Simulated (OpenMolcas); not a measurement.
# F: a chain of runs

Wanted: a series of 9 runs (ROHF/cc-pVDZ, CASSCF(7,4)/cc-pVDZ, CASPT2(7,4)/cc-pVDZ, CASPT2[IPEA 0](7,4)/cc-pVDZ, SC-NEVPT2(7,4)/cc-pVDZ, PC-NEVPT2(7,4)/cc-pVDZ, MC-PDFT[tPBE](7,4)/cc-pVDZ, MC-PDFT[ftPBE](7,4)/cc-pVDZ, and more) of F. 

The calculation is run with OpenMolcas 26.06.

36 further runs of the same task are left out: 36 set aside as unsound or not needed.

### 1 A single-point energy at ROHF/cc-pVDZ (run 1)

Contents of step1.inp:

```
* F Hartree-Fock

&GATEWAY
 BasLib
 $CurrDir
 Coord
 1
 angstrom
 F        0.000000       0.000000       0.000000
 Basis
 cc-pVDZ
 Group
 NoSym

&SEWARD

&SCF
 UHF
 Spin
 2
 PrOrbitals
 0

&RASSCF
 FileOrb
 $Project.UnaOrb
 Spin
 2
 Nactel
 1 0 0
 Inactive
 4
 Ras2
 1
 OutOrbitals
 Canonical
 OrbListing
 Nothing
```

The basis set cc-pVDZ is read from a file made from the Basis Set Exchange's data (not shown).

The run is started by

```sh
$ export MOLCAS_MEM=1860
$ pymolcas step1.inp > step1.log
```

Log:

```text
--- Start Module: gateway ---

                                              &GATEWAY

                       available to each process: 1.9 GB of memory, 1 thread

 Basis Set     1 Label: F.CC-PVDZ
 Basis set is read from library:.
 basistype.tbl is not found

++    Symmetry information:
      ---------------------

                    Character Table for C1

                             E
                    a        1  x, y, xy, Rz, z, xz, Ry, yz, Rx, I
--

++    Basis set information:
      ----------------------

      Basis set label: F.CC-PVDZ.........

      Electronic valence basis set:
      ------------------
      Associated Effective Charge   9.000000 au
      Associated Actual Charge      9.000000 au
      Nuclear Model: Point charge

      Shell  nPrim  nBasis  Cartesian Spherical Contaminant
         s       9       3        X
         p       4       2        X
         d       1       1                 X
--

++    Molecular structure info:
      -------------------------

                    ************************************************
                    **** Cartesian Coordinates / bohr, angstrom ****
                    ************************************************

     Center  Label                x              y              z                     x              y              z
        1      F1               0.000000       0.000000       0.000000              0.000000       0.000000       0.000000
--

            Nuclear Potential Energy              0.00000000 au

--- Stop Module: gateway /rc=_RC_ALL_IS_WELL_ ---

--- Start Module: seward ---

                                              &SEWARD

                       available to each process: 1.9 GB of memory, 1 thread

               SEWARD will generate:
                  Multipole Moment integrals up to order  2
                  Kinetic Energy integrals
                  Nuclear Attraction integrals (point charge)
                  One-Electron Hamiltonian integrals
                  Velocity integrals
                  Orbital angular momentum around (  0.0000   0.0000   0.0000 )
                  Velocity quadrupole around (  0.0000   0.0000   0.0000 )
                  Two-Electron Repulsion integrals

                   Integrals are discarded if absolute value <: 1.00E-14
                   Integral cutoff threshold is set to       <: 1.00E-16

            Nuclear Potential Energy              0.00000000 au

      Basis set specifications :
      Symmetry species         a
      Basis functions           14

--- Stop Module: seward /rc=_RC_ALL_IS_WELL_ ---
--- Module seward spent 1 second ---

--- Start Module: scf ---

                                                &SCF

                       available to each process: 1.9 GB of memory, 1 thread

++    Input section:
      --------------

      Header of the integral files:

      Cartesian coordinates in angstrom:
      -----------------------------------------------------
      No.  Label        X            Y            Z
      -----------------------------------------------------
       1   F1         0.00000000   0.00000000   0.00000000
      -----------------------------------------------------
      Nuclear repulsion energy =    0.00000000
--

++    Orbital specifications:
      -----------------------

      Symmetry species               1
                                     a
      Frozen orbitals                0
      Occupied orbitals alpha        5
      Occupied orbitals beta         4
      Secondary orbitals alpha       9
      Secondary orbitals beta       10
      Deleted orbitals               0
      Total number of orbitals      14
      Number of basis functions     14
--

      Molecular charge                           0.000

++    Optimization specifications:
      ----------------------------

      SCF Algorithm: Conventional USCF
      D(i)-D(i-1) density differences are used
      Number of density matrices in core                 5
      Maximum number of NDDO SCF iterations            400
      Maximum number of HF SCF iterations              400
      Threshold for SCF energy change             1.00E-09
      Threshold for density matrix                1.00E-04
      Threshold for Fock matrix                   1.50E-04
      Threshold for linear dependence             1.00E-09
      Threshold at which DIIS is turned on        1.50E-01
      Maximum depth in the DIIS procedure                5
      Maximum depth in the BFGS Hessian update          30
      Threshold at which QNR/C2DIIS is turned on  7.50E-02
      Threshold for Norm(delta) (QNR/C2DIIS)      1.00E-03
      All orbitals punched on: UHFORB
--

      Input vectors read from INPORB
      Orbital file label: *Guess orbitals

++ Convergence information
                               UHF SCF        iterations: Energy and convergence statistics

Iter     Tot. SCF        One-elec.       Two-elec.     Energy      Max Dij or  Max Fij      DNorm      TNorm      AccCon     Time
         Energy          Energy          Energy        Change      Delta Norm                                                in Sec.
   1   -99.369586715  -139.026002170    39.656415454   0.00E+00    5.20E-02*   6.18E-02*    4.27E+00   3.08E+01   None         0.
   2   -99.374688704  -139.352887455    39.978198751  -5.10E-03*   1.33E-02*   1.88E-02*    2.31E-01   3.09E+01   EDIIS        0.
   3   -99.375154236  -139.243952266    39.868798030  -4.66E-04*   8.27E-03*   9.40E-03*    1.00E-01   3.09E+01   c2DIIS       0.
   4   -99.375224315  -139.288519316    39.913295002  -7.01E-05*   4.53E-03*   2.95E-03*    3.91E-02   3.09E+01   QNRc2DIIS    0.
   5   -99.375236932  -139.269966719    39.894729787  -1.26E-05*   2.53E-03*   1.38E-03*    1.66E-02   3.09E+01   QNRc2DIIS    0.
   6   -99.375240082  -139.273590999    39.898350917  -3.15E-06*   7.74E-04    2.69E-04*    8.98E-03   3.09E+01   QNRc2DIIS    0.
   7   -99.375240297  -139.275200639    39.899960342  -2.16E-07*   1.33E-04    6.01E-05     2.70E-03   3.09E+01   QNRc2DIIS    0.
   8   -99.375240303  -139.275186140    39.899945837  -5.86E-09*   3.72E-06    3.80E-06     4.40E-04   3.09E+01   QNRc2DIIS    0.
   9   -99.375240303  -139.275186846    39.899946543  -1.03E-11    9.13E-08    1.11E-07     1.39E-05   3.09E+01   QNRc2DIIS    0.

       Convergence after   9 Iterations
--

 *****************************************************************************************************************************
 *                                             SCF/KS-DFT Program, Final results                                             *
 *                                                       Final Results                                                       *
 *****************************************************************************************************************************

::    Total SCF energy                                -99.3752403031
      One-electron energy                            -139.2751868465
      Two-electron energy                              39.8999465433
      Nuclear repulsion energy                          0.0000000000
      Kinetic energy (interpolated)                    99.3823959040
      Virial theorem                                    0.9999279993
      Total spin, S(S+1)                                0.7520058724
      Total spin, S                                     0.5010024338
      Max non-diagonal density matrix element           0.0000000731
      Max non-diagonal Fock matrix element              0.0000000078

      No orbitals printed
      No orbitals printed

++    Molecular charges:
      ------------------

      Mulliken charges per centre
      ---------------------------

                            F1
                     alpha        beta
      Total        5.0000      4.0000
      Total              9.0000

      Charge           -0.0000

      Total electronic charge=    9.000000

      Total            charge=   -0.000000
--

++    Molecular orbitals:
      -------------------

      Title: Natural orbitals

      Molecular orbitals for symmetry species 1: a

          Orbital            1         2         3         4         5         6         7         8         9        10
          Energy          -26.3393   -0.6912   -0.6912   -1.6007   -0.3448    3.4717    1.3968    1.3968    2.1944    1.4044
          Occ. No.          2.0000    1.9999    1.9999    1.9992    1.0000    0.0008    0.0001    0.0001    0.0000    0.0000

[... 13 lines of this table left out ...]
       14 F1     3d2+       0.0001   -0.0000    0.0000   -0.0005   -0.0000    0.4031    0.0000    0.0000   -0.2045   -0.0000

          Orbital           11        12        13        14
          Energy            3.9245    3.9245    3.9404    3.9404
          Occ. No.          0.0000    0.0000    0.0000    0.0000

[... 13 lines of this table left out ...]
       14 F1     3d2+       0.7150    0.4653    0.0033   -0.2609
--

++    Molecular properties:
      ---------------------

      Charge (e):
                      =   -0.0000
      Dipole Moment (debye):
      Origin of the operator (angstrom)=    0.0000    0.0000    0.0000
                   X=  1.7170E-16               Y= -4.2262E-17               Z=  1.4638E-16           Total=  2.2955E-16
      Quadrupole Moment (debye*angstrom):
      Origin of the operator (angstrom)=    0.0000    0.0000    0.0000
                  XX= -4.5377E+00              XY=  3.6737E-01              XZ=  3.8389E-16              YY= -4.0882E+00
                  YZ=  5.7533E-16              ZZ= -4.7436E+00
      In traceless form (debye*angstrom)
                  XX= -1.2179E-01              XY=  5.5105E-01              XZ=  5.7584E-16              YY=  5.5245E-01
                  YZ=  8.6300E-16              ZZ= -4.3066E-01
--

--- Stop Module: scf /rc=_RC_ALL_IS_WELL_ ---
--- Module scf spent 1 second ---

--- Start Module: rasscf ---

                                              &RASSCF

                       available to each process: 1.9 GB of memory, 1 thread

      Header of the ONEINT file:
      --------------------------

      OrdInt status: non-squared

      Cartesian coordinates in angstrom:
      -----------------------------------------------------
      No.  Label        X            Y            Z
      -----------------------------------------------------
       1   F1         0.00000000   0.00000000   0.00000000
      -----------------------------------------------------
      Nuclear repulsion energy =    0.00000000

++    Wave function specifications:
      -----------------------------

      Number of closed shell electrons           8
      Number of electrons in active shells       1
      Max number of holes in RAS1 space          0
      Max nr of electrons in RAS3 space          0
      Number of inactive orbitals                4
      Number of active orbitals                  1
      Number of secondary orbitals               9
      Spin quantum number                      0.5
      State symmetry                             1
--

++    Orbital specifications:
      -----------------------

      Symmetry species                           1
                                                 a
      Frozen orbitals                            0
      Inactive orbitals                          4
      Active orbitals                            1
      RAS1 orbitals                              0
      RAS2 orbitals                              1
      RAS3 orbitals                              0
      Secondary orbitals                         9
      Deleted orbitals                           0
      Number of basis functions                 14
--

++    CI expansion specifications:
      ----------------------------

      Number of CSFs                             1
      Number of determinants                     1
      Number of root(s) required                 1
      Root chosen for geometry opt.              1
      CI root used                               1

      highest root included in the CI            1
      max. size of the explicit Hamiltonian      1
--

++    Optimization specifications:
      ----------------------------

      RASSCF algorithm: Conventional
      Maximum number of macro iterations       200
      Maximum number of SX iterations          100
      Threshold for RASSCF energy            1.000E-08
      Threshold for max MO rotation          1.000E-01
      Threshold for max BLB element          1.000E-04
      Level shift parameter                  5.000E-01
      Make Quasi-Newton update
--

      The MO-coefficients are taken from the file:
      step1.UnaOrb
      Title:UHF natural orbitals

      Total molecular charge    0.00

      ************************************************************************************************************************
      *                                            Wave function control section                                             *
      ************************************************************************************************************************

                                         RASSCF iterations: Energy and convergence statistics
                                         ----------------------------------------------------

          iter iter root      energy       change     param      element    value   shift minimum  type update hh:mm:ss
 Nr of preliminary CI iterations:   1
        1   1    5    1   -99.37185236    0.00E+00  -1.89E-03    5  10 1  3.59E-03*  0.15   0.00    SX    NO    0:00:00
        2   1    4    1   -99.37186101   -8.66E-06* -3.99E-04    3   8 1 -8.21E-04*  0.15   0.00    SX    NO    0:00:00
        3   1    4    1   -99.37186185   -8.36E-07* -1.84E-04    5  10 1  3.51E-04*  0.15   0.00    SX    NO    0:00:00
        4   1    4    1   -99.37186193   -8.39E-08* -3.98E-05    3   8 1 -9.03E-05   0.15   0.00    SX    NO    0:00:00
        5   1    4    1   -99.37186194   -8.62E-09  -2.77E-05    5  10 1  3.54E-05   0.15   1.34    QN   YES    0:00:00
      Convergence after  5 iterations
        6   1    4    1   -99.37186194   -9.88E-10  -2.77E-05    5  10 1 -4.43E-06   0.15   1.34    QN   YES    0:00:00

      ************************************************************************************************************************
                                                      Wave function printout:
                       occupation of active orbitals, and spin coupling of open shells (u,d: Spin up or down)
      ************************************************************************************************************************

      Note: transformation to natural orbitals
      has been made, which may change the order of the CSFs.

      printout of CI-coefficients larger than  0.05 for root  1
      energy=     -99.371862
      conf/sym  1     Coeff  Weight
             1  u   1.00000 1.00000

      Natural orbitals and occupation numbers for root  1
      sym 1:   1.000000

      ************************************************************************************************************************
      *                                                    Final results                                                     *
      ************************************************************************************************************************

++    Final optimization conditions:
      ------------------------------

      Average CI energy                             -99.37186194
      RASSCF energy for state  1                    -99.37186194
      Super-CI energy                                -0.00000000
      RASSCF energy change                           -0.00000000
      Max change in MO coefficients               4.008E-05
      Max non-diagonal density matrix element    -2.772E-05
      Maximum BLB matrix element                 -4.430E-06
      (orbital pair   5,  10 in symmetry   1)
      Norm of electronic gradient            7.857E-06
--

      Final state energy(ies):
      ------------------------

::    RASSCF root number  1 Total energy:    -99.37186194
      Von Neumann Entropy (Root   1) =  0.50000

      Mulliken population analysis for root number:  1
      -----------------------------------------------

++    Molecular charges:
      ------------------

      Mulliken charges per centre
      ---------------------------

                F1
      Total    9.0000

      N-E      0.0000

      Total electronic charge=    9.000000

      Total            charge=    0.000000
--

      Expectation values of various properties for root number:  1
      -----------------------------------------------------------

++    Molecular properties:
      ---------------------

      Charge (e):
                      =    0.0000
      Dipole Moment (debye):
      Origin of the operator (angstrom)=    0.0000    0.0000    0.0000
                   X=  1.7344E-16               Y= -4.2444E-17               Z=  1.4845E-16           Total=  2.3221E-16
      Quadrupole Moment (debye*angstrom):
      Origin of the operator (angstrom)=    0.0000    0.0000    0.0000
                  XX= -4.5386E+00              XY=  3.6517E-01              XZ= -5.2385E-15              YY= -4.0918E+00
                  YZ=  5.3259E-15              ZZ= -4.7433E+00
      In traceless form (debye*angstrom)
                  XX= -1.2106E-01              XY=  5.4775E-01              XZ= -7.8577E-15              YY=  5.4914E-01
                  YZ=  7.9889E-15              ZZ= -4.2808E-01
--

      Mulliken spin population analysis for root number:  1
      ---------------------------------------------------

++    Molecular charges:
      ------------------

      Mulliken spin population per centre
      ---------------------------

                F1
      Total    1.0000

      Total electronic spin=    1.000000
--

      Canonical orbitals are written to the RASORB file
      Natural orbitals for root   1 are written to the RASORB.1 file
      Spin density orbitals for root   1 are written to the SPDORB.1 file

--- Stop Module: rasscf /rc=_RC_ALL_IS_WELL_ ---
--- Module rasscf spent 1 second ---

.##################.
.# Happy landing! #.
.##################.

    Timing: Wall=5.83 User=4.57 System=1.10
```

It took 6.3 s on 1 thread of AMD EPYC 7R43 (Zen 3), shared host; peak memory 0.36 GiB.

### 2 The F atom: a single-point energy at CASSCF(7,4)/cc-pVDZ (run 2)

Contents of step2.inp:

```
* F CASSCF
>>> EXPORT MOLCAS_PRINT=2

&GATEWAY
 BasLib=$CurrDir
 Coord
 1
 angstrom
 F        0.000000       0.000000       0.000000
 Basis=cc-pVDZ
 Group=NoSym

&SEWARD

&RASSCF
 FileOrb=$CurrDir/step1.RasOrb
 Spin=2
 Nactel=7 0 0
 Inactive=1
 Ras2=4
 OrbListing=Nothing
 OrbAppear=Compact
```

The basis set cc-pVDZ is read from a file made from the Basis Set Exchange's data (not shown).

Run the same way, it converges to -99.37186 Eh (log not shown).

Runs 3 to 8 aren't shown in full; the table further down has their settings and results.

### 3 The F atom: a single-point energy at MRCI(7,4)/cc-pVDZ (run 9)

Contents of step9.input:

```
&gateway
  baslib
  $CurrDir
  coord
  1
  angstrom
  F        0.000000       0.000000       0.000000
  basis
  cc-pVDZ
  group
  NoSym

&seward

&rasscf
  fileorb
  $CurrDir/step2.RasOrb
  spin
  2
  nactel
  7 0 0
  inactive
  1
  ras2
  4
  orblisting
  Nothing
  orbappear
  Compact

&motra
  lumorb
  frozen
  1

&guga
  electrons
  7
  spin
  2
  inactive
  0
  active
  4
  ciall
  1

&mrci
  sdci
```

The basis set cc-pVDZ is read from a file made from the Basis Set Exchange's data (not shown).

Run the same way, it converges to -99.52370 Eh (log not shown).

### 4 The series

| run | level | active rule | inactive | energy (Eh) | dipole moment (D) of the reference | wall time |
| --- | --- | --- | --- | --- | --- | --- |
| 1 | ROHF/cc-pVDZ | – | – | -99.371862 | 0.00 | 6.3 s |
| 2 | CASSCF(7,4)/cc-pVDZ | full valence | 1 | -99.371862 | 0.00 | 4.8 s |
| 3 | CASPT2(7,4)/cc-pVDZ | full valence | 1 | -99.518267 | 0.00 | 5.7 s |
| 4 | CASPT2[IPEA 0](7,4)/cc-pVDZ | full valence | 1 | -99.520017 | 0.00 | 5.4 s |
| 5 | SC-NEVPT2(7,4)/cc-pVDZ | full valence | 1 | -99.499851 | 0.00 | 5.1 s |
| 6 | PC-NEVPT2(7,4)/cc-pVDZ | full valence | 1 | -99.500125 | 0.00 | 4.2 s |
| 7 | MC-PDFT[tPBE](7,4)/cc-pVDZ | full valence | 1 | -99.615401 | 0.00 | 5.1 s |
| 8 | MC-PDFT[ftPBE](7,4)/cc-pVDZ | full valence | 1 | -99.646141 | 0.00 | 5.1 s |
| 9 | MRCI(7,4)/cc-pVDZ | full valence | 1 | -99.523704 | 0.00 | 4.5 s |

### 5 What came out

| quantity | value |
| --- | --- |
| F atom, run 9: total energy | -99.52370 Eh |
| F atom, run 9: dipole moment (CASSCF density) | 0.00 D |

Below the ROHF energy at the same shape and in the same basis (cc-pVDZ): CASSCF(7,4) +0.0 mEh; CASPT2(7,4) -146.4 mEh; CASPT2[IPEA 0](7,4) -148.2 mEh; SC-NEVPT2(7,4) -128.0 mEh; PC-NEVPT2(7,4) -128.3 mEh; MRCI(7,4) -151.8 mEh. Active-space methods hold only the correlation inside their space unless a perturbation or CI step follows. All runs together took 46 s, the longest 6.3 s.
